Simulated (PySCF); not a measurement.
# C₃H₈BFO: a tour of settings, part 2 of 2

PySCF 2.14.0. Atoms count from 0. Earlier steps stand in the parts before.

## Step 6: J couplings: PBE/6-31G*

Job settings and geometry (Å):

```
{"job": {"kind": "j", "xc": "PBE", "basis": "6-31G*", "scf": {"conv": 1e-11}}, "charge": 0, "multiplicity": 1}
B      2.117444    -0.867049     0.522827
O      1.243368    -0.467457    -0.394357
C      0.516878     0.707815    -0.336182
F      1.082106     1.581950    -1.241595
C     -0.941554     0.473833    -0.717644
C     -1.669962    -0.322578     0.356385
H      2.654489    -1.879612     0.293250
H      2.312407    -0.247606     1.507866
H      0.610405     1.200732     0.647723
H     -1.412612     1.447659    -0.861105
H     -0.957455    -0.064582    -1.666678
H     -1.671436     0.217709     1.300702
H     -1.184875    -1.283903     0.509265
H     -2.699881    -0.497383     0.057376
```

With the program's defaults for keys left out, this is: PBE/6-31G* indirect spin-spin coupling, non-relativistic, gas phase.

Output:

```text
final grid: 110624 points
cycle   1  E = -318.5369916707  dE =  4.917e-01  |g| = 8.421e-01  |ddm| = 3.276e+00
cycle   2  E = -318.1812571174  dE =  3.557e-01  |g| = 1.600e+00  |ddm| = 2.030e+00
cycle   3  E = -318.6660511858  dE = -4.848e-01  |g| = 2.351e-01  |ddm| = 1.430e+00
cycle   4  E = -318.6776469590  dE = -1.160e-02  |g| = 6.990e-02  |ddm| = 2.253e-01
cycle   5  E = -318.6784651058  dE = -8.181e-04  |g| = 2.668e-02  |ddm| = 6.987e-02
cycle   6  E = -318.6785951767  dE = -1.301e-04  |g| = 8.737e-03  |ddm| = 3.011e-02
cycle   7  E = -318.6786113091  dE = -1.613e-05  |g| = 1.686e-03  |ddm| = 9.195e-03
cycle   8  E = -318.6786120602  dE = -7.512e-07  |g| = 2.083e-04  |ddm| = 2.210e-03
cycle   9  E = -318.6786120692  dE = -8.955e-09  |g| = 5.686e-05  |ddm| = 2.121e-04
cycle  10  E = -318.6786120699  dE = -6.794e-10  |g| = 2.017e-05  |ddm| = 6.699e-05
cycle  11  E = -318.6786120699  dE = -7.981e-11  |g| = 9.169e-06  |ddm| = 2.341e-05
cycle  12  E = -318.6786120700  dE = -1.853e-11  |g| = 7.923e-07  |ddm| = 8.843e-06
cycle  13  E = -318.6786120700  dE = -2.046e-12  |g| = 5.222e-07  |ddm| = 1.089e-06
converged SCF energy = -318.6786120700

Indirect spin-spin couplings (Hz)
  i      j    bonds     total        FC       PSO       DSO        SD
  0 B    1 O    1    -10.960   -16.764     6.116    -0.114    -0.198
  0 B    2 C    2      0.053     0.342    -0.202    -0.092     0.005
  0 B    3 F    3      2.728     3.375    -0.012    -0.393    -0.242
  0 B    4 C    3      3.199     3.222     0.113    -0.114    -0.023
  0 B    6 H    1    157.549   157.432    -1.329     0.831     0.616
  0 B    7 H    1    150.845   150.831    -1.430     0.877     0.567
  0 B    8 H    3      3.934     4.164    -0.238     0.046    -0.038
  0 B    9 H    4      0.460     0.669     0.343    -0.556     0.004
  0 B   10 H    4     -0.374    -0.213     0.309    -0.475     0.005
  0 B   12 H    5      0.153     0.041    -0.052     0.120     0.044
  1 O    2 C    1     13.675    12.112     1.744    -0.180         -
  1 O    3 F    2    -26.597   -19.483    -3.579    -0.007    -3.527
  1 O    4 C    2     -6.195    -6.354     0.177    -0.018         -
  1 O    5 C    3     -0.070    -0.043    -0.017    -0.010         -
  1 O    6 H    2    -14.334   -15.442     1.035     0.072         -
  1 O    7 H    2      2.537     1.206     1.201     0.130         -
  1 O    8 H    2     -1.418    -1.813     0.318     0.077         -
  1 O    9 H    3     -5.213    -5.457    -0.003     0.247         -
  1 O   10 H    3     -2.326    -2.303     0.076    -0.099         -
  1 O   12 H    4     -0.185     0.017    -0.014    -0.188         -
  1 O   13 H    4      0.188     0.160    -0.114     0.142         -
  2 C    3 F    1   -263.486  -279.092     2.193     1.081    12.332
  2 C    4 C    1     57.396    58.201    -1.111     0.306         -
  2 C    5 C    2      0.136     0.189    -0.109     0.055         -
  2 C    6 H    3      9.439     9.673     0.203    -0.437         -
  2 C    7 H    3      6.871     6.937    -0.173     0.106         -
  2 C    8 H    1    173.164   172.445    -0.785     1.504         -
  2 C    9 H    2     -1.687    -1.644    -0.178     0.135         -
  2 C   10 H    2     -5.275    -5.264    -0.145     0.133         -
  2 C   11 H    3      2.509     2.454    -0.145     0.200         -
  2 C   12 H    3      1.922     1.856    -0.107     0.172         -
  2 C   13 H    3     11.767    11.853     0.231    -0.318         -
  3 F    4 C    2     24.378    26.522    -2.739     0.024     0.572
  3 F    5 C    3     10.426    11.064    -0.846    -0.307     0.514
  3 F    6 H    4     -0.671    -0.455     0.683    -1.132     0.234
  3 F    7 H    4     -1.691    -0.749     0.106    -0.590    -0.457
  3 F    8 H    2     49.614    52.001     1.670    -0.525    -3.533
  3 F    9 H    3      4.590     4.344     0.493     0.256    -0.503
  3 F   10 H    3      2.795     3.347    -0.112    -0.106    -0.334
  3 F   11 H    4     -1.622    -1.091     0.375    -0.971     0.065
  3 F   12 H    4     -2.711    -1.166    -0.189    -1.247    -0.109
  3 F   13 H    4      2.998     3.554     0.586    -1.264     0.122
  4 C    5 C    1     42.466    42.436    -0.163     0.193         -
  4 C    6 H    4     -0.201    -0.120     0.181    -0.262         -
  4 C    7 H    4     -0.324    -0.267     0.152    -0.210         -
  4 C    8 H    2      6.052     6.147    -0.062    -0.033         -
  4 C    9 H    1    146.774   145.113     0.657     1.004         -
  4 C   10 H    1    146.068   144.452     0.587     1.029         -
  4 C   11 H    2     -2.618    -2.618     0.128    -0.127         -
  4 C   12 H    2     -3.171    -3.200     0.133    -0.104         -
  4 C   13 H    2     -2.388    -2.404     0.156    -0.140         -
  5 C    8 H    3      1.844     1.774    -0.017     0.086         -
  5 C    9 H    2     -2.848    -2.847     0.183    -0.184         -
  5 C   10 H    2     -2.639    -2.649     0.174    -0.165         -
  5 C   11 H    1    135.691   133.987     0.987     0.717         -
  5 C   12 H    1    137.415   135.761     0.913     0.741         -
  5 C   13 H    1    137.855   136.192     0.987     0.677         -
  6 H    7 H    2     12.216    13.339     0.837    -1.960         -
  6 H    8 H    4     -1.097    -0.419     0.739    -1.417         -
  6 H    9 H    5     -0.473     0.051     0.834    -1.358         -
  6 H   10 H    5     -0.329    -0.033     0.426    -0.722         -
  6 H   11 H    6     -0.304     0.001     0.374    -0.678         -
  6 H   13 H    6     -0.355    -0.006     0.504    -0.853         -
  7 H    8 H    4      0.222    -0.333    -1.218     1.773         -
  7 H    9 H    5     -0.556    -0.152     0.633    -1.037         -
  7 H   10 H    5     -0.390     0.113     0.783    -1.286         -
  7 H   13 H    6     -0.316     0.056     0.557    -0.930         -
  8 H    9 H    3      0.695     0.900    -0.005    -0.200         -
  8 H   10 H    3      6.892     8.012     1.574    -2.694         -
  8 H   11 H    4      0.378    -0.144    -1.089     1.610         -
  8 H   12 H    4     -0.288    -0.114     0.043    -0.217         -
  8 H   13 H    4     -0.909    -0.361     0.854    -1.402         -
  9 H   10 H    2    -13.951   -13.168     1.114    -1.897         -
  9 H   11 H    3      2.866     3.166     0.066    -0.366         -
  9 H   12 H    3     12.285    13.414     1.605    -2.734         -
  9 H   13 H    3      2.678     3.032     0.123    -0.477         -
 10 H   11 H    3     11.844    12.975     1.610    -2.741         -
 10 H   12 H    3      2.732     3.015     0.019    -0.302         -
 10 H   13 H    3      2.795     3.113     0.045    -0.364         -
 11 H   12 H    2    -13.715   -12.673     1.328    -2.369         -
 11 H   13 H    2    -14.675   -13.555     1.452    -2.573         -
 12 H   13 H    2    -14.739   -13.637     1.413    -2.514         -
```

Run time: 37 s. Hardware: 1 thread, shared host.

The basis is not made for couplings: without tight functions at the nuclei these values are rough.

Couplings of 1 Hz or more, nine at most for each number of bonds, with means over like pairs (isotopes 11B, 13C, 19F, 1H, 17O):

```tsv
pair	bonds	J (Hz)	Fermi contact (Hz)	dihedral (°)
C2–F3	1	-263.5	-279.1	–
C2–H8	1	173.2	172.4	–
B0–H6	1	154.2	154.1	–
C4–H9	1	146.8	145.1	–
C4–H10	1	146.1	144.5	–
C5–H11	1	137.0	135.3	–
C2–C4	1	57.4	58.2	–
C4–C5	1	42.5	42.4	–
O1–C2	1	13.7	12.1	–
F3–H8	2	49.6	52.0	–
O1–F3	2	-26.6	-19.5	–
F3–C4	2	24.4	26.5	–
H11–H12	2	-14.4	-13.3	–
H9–H10	2	-14.0	-13.2	–
H6–H7	2	12.2	13.3	–
O1–C4	2	-6.2	-6.4	–
C4–H8	2	6.1	6.1	–
O1–H6	2	-5.9	-7.1	–
F3–C5	3	10.4	11.1	-172
C2–H6	3	8.2	8.3	–
H8–H10	3	6.9	8.0	-177
H9–H11	3	5.9	6.5	–
H10–H11	3	5.8	6.4	–
C2–H11	3	5.4	5.4	–
O1–H9	3	-5.2	-5.5	-168
F3–H9	3	4.6	4.3	-50
B0–H8	3	3.9	4.2	-10
F3–H6	4	-1.2	-0.6	–
```

The spin-dipole term was solved for some atoms only; pairs without it lack that part.

The response was solved for the nuclei of B, C, F, H alone, so couplings that need other nuclei can be missing.

Quadrupole couplings from the field gradients of the same density:

```tsv
atom	isotope	eQq/h (MHz)	η
O1	17O	-7.206	0.52
B0	11B	3.915	0.42
```

Joined with the shifts from before (PBE0/pcSseg-1, scaled to CDCl3 for protons on carbon, raw for the others), the couplings predict the line list below for 400 MHz. Couplings to quadrupolar nuclei are left out.

¹H NMR δ 5.41 (m, 1H), 5.21 (br, 2H), 2.08 (m, 1H), 1.92 (m, 1H), 1.00 (t, J = 5.9 Hz, 3H).

## Step 7: Run by run: NMR shifts

Shifts (ppm) of some atoms, chosen among heavy atoms and hydrogens apart, means over like atoms, with basis size and wall time:

```tsv
run	C2	C4	C5	H8	H6	H9	H11	functions	time
PBE0/pcSseg-1	122.2	33.6	10.4	5.63	5.21	1.92	0.95	142	52 s
CAM-B3LYP/pcSseg-1 in acetone	125.5	35.3	10.6	5.91	5.09	2.08	1.04	142	43 s
```

## Step 8: Results

This closing draws on all 2 parts.

```
                                                              quantity                                            value
                                ¹³C shifts against TMS (PBE0/pcSseg-1)                            122.2, 33.6, 10.4 ppm
¹H shifts against TMS (PBE0/pcSseg-1, means over atoms taken as alike)                 5.63, 5.21, 2.10, 1.92, 0.95 ppm
                           ¹¹B shifts against BF3·OEt2 (PBE0/pcSseg-1)                                         46.9 ppm
                                ¹⁷O shifts against H2O (PBE0/pcSseg-1)                                        265.4 ppm
                              ¹⁹F shifts against CFCl3 (PBE0/pcSseg-1)                                       -126.3 ppm
                                 surface potential, least and greatest                               -1.02 V and 1.18 V
                                       lowest singlet (PBE0/def2-SVPD)                      6.35 eV (195 nm), f = 0.000
                              brightest single state of those computed                      state 6, 8.97 eV, f = 0.079
                                                        lowest triplet                                          5.70 eV
                            largest coupling of the table (PBE/6-31G*)                         ¹J(C,F) C2–F3, -263.5 Hz
                                              range of the shift of C2                               122.2 to 125.5 ppm
                                         property runs in this session  5, of which 0 failed and 1 gave unsound results
```

In words: Single values in the summary come from the first run of each kind that ended normally (PBE0/pcSseg-1; PBE0/def2-SVPD; PBE/6-31G*), which need not be the best level. The most deshielded hydrogen is H8 (hydrogen on an sp3 CH bonded to F and O), at 5.63 ppm: its carbon carries F and O, hence the downfield position. At PBE0/pcSseg-1: Shielding is most anisotropic at O1 (span 404 ppm, paramagnetic term -325 ppm). By nearest atom (PBE0/pcSseg-1), the HOMO sits on O1 30 %; H6, H7 about 21 % each and the LUMO on B0 47 %; H6, H7 about 16 % each. The lowest singlet, at 6.35 eV, is HOMO→LUMO 0.95 and is dark; of the 6 states computed, the strongest absorption comes from state 6 at 8.97 eV (the last computed, so partners may be missing). The lowest triplet lies 0.65 eV below the lowest singlet (triplets in Tamm-Dancoff, singlets in full TDDFT). States above −ε(HOMO) lie where TDDFT describes them poorly and they hang on the basis; the brightest is among them. Couplings across rotatable bonds belong to this one conformer; where others are populated, the observed values are averages. Among the atoms with a shift in every run: In ppm, C2 moves most: its shift spreads over 3.3 ppm, from 122.2 (PBE0/pcSseg-1) to 125.5 (CAM-B3LYP/pcSseg-1 in acetone). Couplings from bases without tight functions are rough.
